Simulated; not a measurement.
# LiLa2Ge4B2 (element-swapped structure): how the settings move a single-point run

Aim: see which settings change the result for LiLa2Ge4B2 (element-swapped structure), by how much, and at what cost.

Computed with an electronic-structure code (reference: DFT PBE, plane waves, PAW, scalar-relativistic, no spin polarisation, unless a step's input says otherwise).

### Step 1. The starting structure

The structure is orthorhombic, space group Cmmm (No. 65). The conventional cell has a = 3.948 Å, b = 20.060 Å, c = 4.162 Å, α = 90.00°, β = 90.00°, γ = 90.00°. La (site symmetry m2m) is surrounded by 4 Ge at 2.94 to 3.02 Å and 6 B at 3.03 to 3.20 Å and 1 Li at 3.32 Å. Ge (site symmetry m2m) has 1 Ge at 2.27 Å and 2 Li at 2.37 Å as nearest neighbours. Ge (site symmetry m2m) is surrounded by 1 Ge at 2.27 Å and 2 Li at 2.28 Å. Around B (site symmetry m2m) lie 2 B at 2.46 Å and 6 La at 3.03 to 3.20 Å. Around Li (site symmetry mmm) lie 8 Ge at 2.28 to 2.37 Å.

Coordinates:

```cif
data_structure
_symmetry_space_group_name_H-M 'P 1'
_symmetry_Int_Tables_number 1
_cell_length_a 3.9480
_cell_length_b 10.2226
_cell_length_c 4.1615
_cell_angle_alpha 90.000
_cell_angle_beta 90.000
_cell_angle_gamma 78.866
_cell_volume 164.79
loop_
_atom_site_label
_atom_site_type_symbol
_atom_site_fract_x
_atom_site_fract_y
_atom_site_fract_z
_atom_site_occupancy
La1 La 0.16537 0.66926 0.00000 1
La2 La 0.83463 0.33074 0.00000 1
Ge1 Ge 0.05651 0.88698 0.50000 1
Ge2 Ge 0.94349 0.11302 0.50000 1
Ge3 Ge 0.44330 0.11340 0.00000 1
Ge4 Ge 0.55670 0.88660 0.00000 1
B1 B 0.28647 0.42706 0.50000 1
B2 B 0.71353 0.57294 0.50000 1
Li1 Li 0.00000 0.00000 0.00000 1
```

### Step 2. The reference run

input.yaml

```yaml
crystal:
  lattice:
    - [3.948032, 0.0, 0.0]
    - [1.974016, -10.03024, 0.0]
    - [0.0, 0.0, -4.161516]
  atoms:
    - { symbol: La, position: [0.16537, 0.66926, 0.0] }
    - { symbol: La, position: [0.83463, 0.33074, 0.0] }
    - { symbol: Ge, position: [0.05651, 0.88698, 0.5] }
    - { symbol: Ge, position: [0.94349, 0.11302, 0.5] }
    - { symbol: Ge, position: [0.4433, 0.1134, 0.0] }
    - { symbol: Ge, position: [0.5567, 0.8866, 0.0] }
    - { symbol: B, position: [0.28647, 0.42706, 0.5] }
    - { symbol: B, position: [0.71353, 0.57294, 0.5] }
    - { symbol: Li, position: [0.0, 0.0, 0.0] }
  symmetry: { tolerance: 0.0003 }
kpoints:
  mp_grid: { grid: [5, 5, 4], shift: [0, 0, 0] }
magnetization:
  spin_polarized: false
scf:
  occupations: { method: fermi_dirac }
hamiltonian:
  pseudopotentials: { kind: paw }
  xc: pbe
basis:
  ecutwfc: 420
output:
  forces: true
  stress: true
  eigenvalues: true
```

On the command line:

```
> dft run input.yaml --threads 1 --pin off --max-ram 2560MiB --backend cpu --events-out ev --progress --plain --runs-dir out
```

Log (excerpt; [...] marks lines left out):

```text
Warning: RAYON_NUM_THREADS=1 ignored (pool sized by the plan → 1); use --threads N
[...]
Pseudopotentials: kind: paw
Pseudopotential: La, paw, valence charge 11, recommended cutoff 420 eV (normal), La.paw
Pseudopotential: Ge, paw, valence charge 14, recommended cutoff 420 eV (normal), Ge.paw
Pseudopotential: B, paw, valence charge 3, recommended cutoff 420 eV (normal), B.paw
Pseudopotential: Li, paw, valence charge 3, recommended cutoff 420 eV (normal), Li.paw
Functional definition: PBE
[...]
Crystal: 9 atoms, lattice volume = 164.795 Å³
Basis set: ecut = 420 eV, 3223 PW (Γ), exchange–correlation on 54×144×60 points (8 copies of the dense FFT grid, shifted against one another)
Bands: 53, of which v1, the nominal top of the filled ones, is band 44 counted from 1 (43 counted from 0)
Symmetry: 8 space group operations
Space group: Cmmm (ITA 65), of the structure as read, at distance tolerance 1.6e-3 Å
k-points: 27 of 100
[...]
SCF iter   1: F=—  HF=-30193.894670 eV  |F-HF|=—  |Δ(HF+E_count)|=         —  Δρ=5.03e-3  dr2=1.91e-1  ethr=1.77e-3  ⟨swp⟩=6.3  Hψ=5482  notcnv=0
[...]
SCF iter   8: F=-30193.876372 eV  HF=-30193.876372 eV  |F-HF|=1.41e-8  |Δ(HF+E_count)|=   1.97e-8  Δρ=2.77e-6  dr2=3.06e-8  ethr=1.15e-10  ⟨swp⟩=8.3  Hψ=6214  notcnv=0
[...]
SCF converged after 8 iterations
Free energy (F): -30193.876372 eV
[...]
E sigma→0 (E₀):  -30193.780042 eV
Entropy (-TS):   -0.192660 eV (-21.407 meV/atom)
Fermi energy:    10.559454 eV
[...]
--- Forces (eV/Å), atoms counted from 1 ---
  atom   1  La     0.00000000     1.86020767     0.00000000
  atom   2  La     0.00000000    -1.86020767     0.00000000
  atom   3  Ge     0.00000000     2.70217110     0.00000000
  atom   4  Ge     0.00000000    -2.70217110     0.00000000
  atom   5  Ge     0.00000000    -2.54498822     0.00000000
  atom   6  Ge     0.00000000     2.54498822     0.00000000
  atom   7  B      0.00000000    -2.27306574     0.00000000
  atom   8  B      0.00000000     2.27306574     0.00000000
[...]
--- Stress (GPa, compression-positive) ---
        5.883636       0.000000       0.000000
        0.000000      17.470504       0.000000
        0.000000       0.000000       3.446178
  P = ⅓ Tr σ = 8.9334 GPa (89.334 kbar)
--- Band table (eV; the first three rows and the last of 27) ---
[...]
```

Wall time 9.3 s (1 thread of Intel Xeon Gold 6455B (Sapphire Rapids), shared host); peak memory 0.57 GiB.

### Step 3. Changed: occupations.width 0.2, xc rpbe, ecutwfc 800 eV

Changes to input.yaml since step 2:

```diff
@@ -21,8 +21,8 @@
 scf:
-  occupations: { method: fermi_dirac }
+  occupations: { method: fermi_dirac, width: 0.2 }
 hamiltonian:
   pseudopotentials: { kind: paw }
-  xc: pbe
+  xc: rpbe
 basis:
-  ecutwfc: 420
+  ecutwfc: "800 eV"
 output:
```

On the command line:

```
> dft run input.yaml --threads 1 --pin off --max-ram 2560MiB --backend cpu --events-out ev --progress --plain --runs-dir out
```

Log (excerpt; [...] marks lines left out):

```text
Warning: RAYON_NUM_THREADS=1 ignored (pool sized by the plan → 1); use --threads N
band count auto-derived: 55 (N_el = 87.0; filled up to band 44; 53 by the electrons, moments and atoms)
[...]
Pseudopotentials: kind: paw
Pseudopotential: La, paw, valence charge 11, recommended cutoff 420 eV (normal), La.paw
Pseudopotential: Ge, paw, valence charge 14, recommended cutoff 420 eV (normal), Ge.paw
Pseudopotential: B, paw, valence charge 3, recommended cutoff 420 eV (normal), B.paw
Pseudopotential: Li, paw, valence charge 3, recommended cutoff 420 eV (normal), Li.paw
Functional definition: RPBE
[...]
Crystal: 9 atoms, lattice volume = 164.795 Å³
Basis set: ecut = 800 eV, 8505 PW (Γ), exchange–correlation on 80×192×80 points (8 copies of the dense FFT grid, shifted against one another)
Bands: 55, of which v1, the nominal top of the filled ones, is band 44 counted from 1 (43 counted from 0)
[...]
SCF converged after 8 iterations
Free energy (F): -30239.029800 eV
[...]
E sigma→0 (E₀):  -30238.675924 eV
Entropy (-TS):   -0.707753 eV (-78.639 meV/atom)
Fermi energy:    10.700593 eV
[...]
--- Forces (eV/Å), atoms counted from 1 ---
  atom   1  La     0.00000000     1.94752016     0.00000000
  atom   2  La     0.00000000    -1.94752016     0.00000000
  atom   3  Ge     0.00000000     2.78375122     0.00000000
  atom   4  Ge     0.00000000    -2.78375122     0.00000000
  atom   5  Ge     0.00000000    -2.61305107     0.00000000
  atom   6  Ge     0.00000000     2.61305107     0.00000000
  atom   7  B      0.00000000    -2.12399389     0.00000000
  atom   8  B      0.00000000     2.12399389     0.00000000
[...]
--- Stress (GPa, compression-positive) ---
        7.575746       0.000000       0.000000
        0.000000      20.421760       0.000000
        0.000000       0.000000       5.268693
  P = ⅓ Tr σ = 11.0887 GPa (110.887 kbar)
--- Band table (eV; the first three rows and the last of 27) ---
[...]
```

Run time: 24 s. Hardware: 1 thread of Intel Xeon Gold 6455B (Sapphire Rapids), shared host; peak memory 0.9 GiB.

A change of functional puts the total energy on another scale; the pressure goes from 8.9 to 11.1 GPa and the largest force goes from 2.70 to 2.78 eV/Å. The smearing and cutoff changed too. Cost: 24 s against 9.3 s.

### Step 4. Changing settings: xc pbesol

Changes to input.yaml since step 2:

```diff
@@ -24,3 +24,3 @@
   pseudopotentials: { kind: paw }
-  xc: pbe
+  xc: pbesol
 basis:
```

On the command line:

```
> dft run input.yaml --threads 1 --pin off --max-ram 2560MiB --backend cpu --events-out ev --progress --plain --runs-dir out
```

Log (excerpt; [...] marks lines left out):

```text
Warning: RAYON_NUM_THREADS=1 ignored (pool sized by the plan → 1); use --threads N
[...]
Pseudopotentials: kind: paw
Pseudopotential: La, paw, valence charge 11, recommended cutoff 420 eV (normal), La.paw
Pseudopotential: Ge, paw, valence charge 14, recommended cutoff 420 eV (normal), Ge.paw
Pseudopotential: B, paw, valence charge 3, recommended cutoff 420 eV (normal), B.paw
Pseudopotential: Li, paw, valence charge 3, recommended cutoff 420 eV (normal), Li.paw
Functional definition: PBEsol
[...]
Crystal: 9 atoms, lattice volume = 164.795 Å³
Basis set: ecut = 420 eV, 3223 PW (Γ), exchange–correlation on 54×144×60 points (8 copies of the dense FFT grid, shifted against one another)
Bands: 53, of which v1, the nominal top of the filled ones, is band 44 counted from 1 (43 counted from 0)
Symmetry: 8 space group operations
Space group: Cmmm (ITA 65), of the structure as read, at distance tolerance 1.6e-3 Å
[...]
SCF converged after 8 iterations
Free energy (F): -29842.520950 eV
[...]
E sigma→0 (E₀):  -29842.424216 eV
Entropy (-TS):   -0.193468 eV (-21.496 meV/atom)
Fermi energy:    10.428553 eV
[...]
--- Forces (eV/Å), atoms counted from 1 ---
  atom   1  La     0.00000000     1.70186277     0.00000000
  atom   2  La     0.00000000    -1.70186277     0.00000000
  atom   3  Ge     0.00000000     2.59485207     0.00000000
  atom   4  Ge     0.00000000    -2.59485207     0.00000000
  atom   5  Ge     0.00000000    -2.45719591     0.00000000
  atom   6  Ge     0.00000000     2.45719591     0.00000000
  atom   7  B      0.00000000    -2.26554770     0.00000000
  atom   8  B      0.00000000     2.26554770     0.00000000
[...]
--- Stress (GPa, compression-positive) ---
        2.586102       0.000000       0.000000
        0.000000      13.545676       0.000000
        0.000000       0.000000       0.221507
  P = ⅓ Tr σ = 5.4511 GPa (54.511 kbar)
--- Band table (eV; the first three rows and the last of 27) ---
[...]
```

Wall time 9.1 s (1 thread of Intel Xeon Gold 6455B (Sapphire Rapids), shared host); peak memory 0.57 GiB.

After a change of functional the difference of the totals has no physical meaning; the pressure goes from 8.9 to 5.5 GPa and the largest force goes from 2.70 to 2.59 eV/Å. At this fixed cell a lower pressure means that this functional prefers a smaller volume than the reference.

### Step 5. Changing settings: dispersion d3bj

Changes to input.yaml since step 2:

```diff
@@ -25,2 +25,3 @@
   xc: pbe
+  dispersion: d3bj
 basis:
@@ -31 +32,5 @@
   eigenvalues: true
+  write_density: true
+  write_potential: true
+  elf: true
+  volumetric_format: npy
```

On the command line:

```
> dft run input.yaml --threads 1 --pin off --max-ram 2560MiB --backend cpu --events-out ev --progress --plain --runs-dir out
```

Log (excerpt; [...] marks lines left out):

```text
Warning: RAYON_NUM_THREADS=1 ignored (pool sized by the plan → 1); use --threads N
[...]
Pseudopotentials: kind: paw
Pseudopotential: La, paw, valence charge 11, recommended cutoff 420 eV (normal), La.paw
Pseudopotential: Ge, paw, valence charge 14, recommended cutoff 420 eV (normal), Ge.paw
Pseudopotential: B, paw, valence charge 3, recommended cutoff 420 eV (normal), B.paw
Pseudopotential: Li, paw, valence charge 3, recommended cutoff 420 eV (normal), Li.paw
Functional definition: PBE
[...]
Crystal: 9 atoms, lattice volume = 164.795 Å³
Basis set: ecut = 420 eV, 3223 PW (Γ), exchange–correlation on 54×144×60 points (8 copies of the dense FFT grid, shifted against one another)
Bands: 53, of which v1, the nominal top of the filled ones, is band 44 counted from 1 (43 counted from 0)
Symmetry: 8 space group operations
Space group: Cmmm (ITA 65), of the structure as read, at distance tolerance 1.6e-3 Å
[...]
SCF converged after 8 iterations
Free energy (F): -30197.017564 eV
[...]
E sigma→0 (E₀):  -30196.921234 eV
Entropy (-TS):   -0.192660 eV (-21.407 meV/atom)
Fermi energy:    10.559454 eV
[...]
--- Forces (eV/Å), atoms counted from 1 ---
  atom   1  La     0.00000000     1.75743311     0.00000000
  atom   2  La     0.00000000    -1.75743311     0.00000000
  atom   3  Ge     0.00000000     2.67854136     0.00000000
  atom   4  Ge     0.00000000    -2.67854136     0.00000000
  atom   5  Ge     0.00000000    -2.52250691     0.00000000
  atom   6  Ge     0.00000000     2.52250691     0.00000000
  atom   7  B      0.00000000    -2.24314222     0.00000000
  atom   8  B      0.00000000     2.24314222     0.00000000
[...]
--- Stress (GPa, compression-positive) ---
        2.961356       0.000000       0.000000
        0.000000      14.672209       0.000000
        0.000000       0.000000       0.640380
  P = ⅓ Tr σ = 6.0913 GPa (60.913 kbar)
--- Band table (eV; the first three rows and the last of 27) ---
[...]
```

It took 11 s on 1 thread of Intel Xeon Gold 6455B (Sapphire Rapids), shared host; peak memory 0.56 GiB.

The energy moves by -349.0 meV/atom, nearly all of it the dispersion term itself (-349.0 meV/atom); that offset belongs to the model and is no gain or loss of stability; the pressure goes from 8.9 to 6.1 GPa and the largest force goes from 2.70 to 2.68 eV/Å.

### Step 6. Variant: occupations.method tetrahedron, xc pbesol, ecutwfc 250 eV

Changes to input.yaml since step 2:

```diff
@@ -21,8 +21,8 @@
 scf:
-  occupations: { method: fermi_dirac }
+  occupations: { method: tetrahedron }
 hamiltonian:
   pseudopotentials: { kind: paw }
-  xc: pbe
+  xc: pbesol
 basis:
-  ecutwfc: 420
+  ecutwfc: "250 eV"
 output:
@@ -31 +31,5 @@
   eigenvalues: true
+  write_density: true
+  write_potential: true
+  elf: true
+  volumetric_format: npy
```

On the command line:

```
> dft run input.yaml --threads 1 --pin off --max-ram 2560MiB --backend cpu --events-out ev --progress --plain --runs-dir out
```

Log (excerpt; [...] marks lines left out):

```text
Warning: output.forces, output.stress, relax.cell or npt_langevin: where a Kohn–Sham band that disperses or a degenerate level is filled in part under the method tetrahedron, the forces or the stress that this run publishes need not agree with its energy (scf.occupations.method in the [...]
Warning: basis.ecutwfc = 250 eV is below the records' recommended 420 eV, and the density's cutoff is lower with it unless basis.ecutrho_ratio is high enough to keep the records' density cutoff: compare with a run at a higher cutoff
Warning: RAYON_NUM_THREADS=1 ignored (pool sized by the plan → 1); use --threads N
band count auto-derived: 54 (N_el = 87.0; filled up to band 44; 53 by the electrons, moments and atoms)
[...]
Pseudopotentials: kind: paw
Pseudopotential: La, paw, valence charge 11, recommended cutoff 420 eV (normal), La.paw
Pseudopotential: Ge, paw, valence charge 14, recommended cutoff 420 eV (normal), Ge.paw
Pseudopotential: B, paw, valence charge 3, recommended cutoff 420 eV (normal), B.paw
Pseudopotential: Li, paw, valence charge 3, recommended cutoff 420 eV (normal), Li.paw
Functional definition: PBEsol
[...]
SCF converged after 8 iterations
Stability not checked: this state was not tested for a lower state beside it, because cold or Methfessel-Paxton smearing, or corrected tetrahedra, fill the levels in a way that the test cannot read (fill_not_monotonic; see scf.lower_state_search)
Free energy (F): -29836.737847 eV
[...]
E sigma→0 (E₀):  -29836.737847 eV
Entropy (-TS):   -0.003655 eV (-0.406 meV/atom)
Fermi energy:    10.432635 eV
[...]
--- Forces (eV/Å), atoms counted from 1 ---
  atom   1  La     0.00000000     1.70881541     0.00000000
  atom   2  La     0.00000000    -1.70881541     0.00000000
  atom   3  Ge     0.00000000     2.52372701     0.00000000
  atom   4  Ge     0.00000000    -2.52372701     0.00000000
  atom   5  Ge     0.00000000    -2.44053208     0.00000000
  atom   6  Ge     0.00000000     2.44053208     0.00000000
  atom   7  B      0.00000000    -2.28460365     0.00000000
  atom   8  B      0.00000000     2.28460365     0.00000000
[...]
--- Stress (GPa, compression-positive) ---
        3.576698       0.000000       0.000000
        0.000000      13.233352       0.000000
        0.000000       0.000000       0.772999
  P = ⅓ Tr σ = 5.8610 GPa (58.610 kbar)
--- Band table (eV; the first three rows and the last of 27) ---
[...]
```

Wall time 4.5 s (1 thread of Intel Xeon Gold 6455B (Sapphire Rapids), shared host); peak memory 0.45 GiB.

A change of functional puts the total energy on another scale; the pressure goes from 8.9 to 5.9 GPa and the largest force goes from 2.70 to 2.52 eV/Å. The smearing and cutoff changed too. The cutoff is under what these potentials recommend, as the log warns, so basis error is mixed in.

### Step 7. Side by side

```tsv
run	ending	energy change	pressure (GPa)	gap (eV)	force (eV/Å)	cycles	time
reference	converged	0	8.9	0.00	2.70	8	9.3 s
1: occupations.width 0.2, xc rpbe, ecutwfc 800 eV	converged	not comparable	11.1	0.00	2.78	8	24 s
2: xc pbesol	converged	not comparable	5.5	0.00	2.59	8	9.1 s
3: dispersion d3bj	converged	-349.0 meV/atom (offset of the dispersion model)	6.1	0.00	2.68	8	11 s
4: occupations.method tetrahedron, xc pbesol, ecutwfc 250 eV	converged	not comparable	5.9	0.00	2.52	8	4.5 s
```

Times don't compare one to one where runs were asked for different outputs or read a saved state (see the inputs); cycles may leave out searches for a lower state.

Residual by cycle in the longest SCF loop of each run; runs are numbered as in the table. The quantity is the density residual dr2, in eV.

```tsv
cycle	reference	run 1	run 2	run 3	run 4
1	0.191	0.131	0.487	0.191	0.588
2	0.0446	0.0287	0.0963	0.0446	0.338
3	9.6e-4	0.0018	0.00243	9.6e-4	0.0289
4	2.5e-4	2.7e-4	0.00133	2.5e-4	0.00162
5	4.0e-5	5.4e-5	2.7e-4	4.0e-5	5.8e-5
6	3.3e-6	2.2e-6	6.4e-6	3.3e-6	2.1e-5
7	2.1e-7	1.7e-7	2.6e-7	2.1e-7	1.7e-6
8	3.1e-8	1.9e-8	2.2e-8	3.1e-8	4.8e-8
```

Run 4 ran under the cutoff that the potentials recommend, as the log warns, so basis error is mixed into its values.

The reference is no final answer either: it is run without spin, though an odd electron count or open d shells could carry moments; its mesh is coarse for a cell with so small a gap or none; the cell is far from equilibrium (9 GPa, forces up to 2.7 eV/Å), so its values aren't those of the relaxed material; the structure is made up and not relaxed.
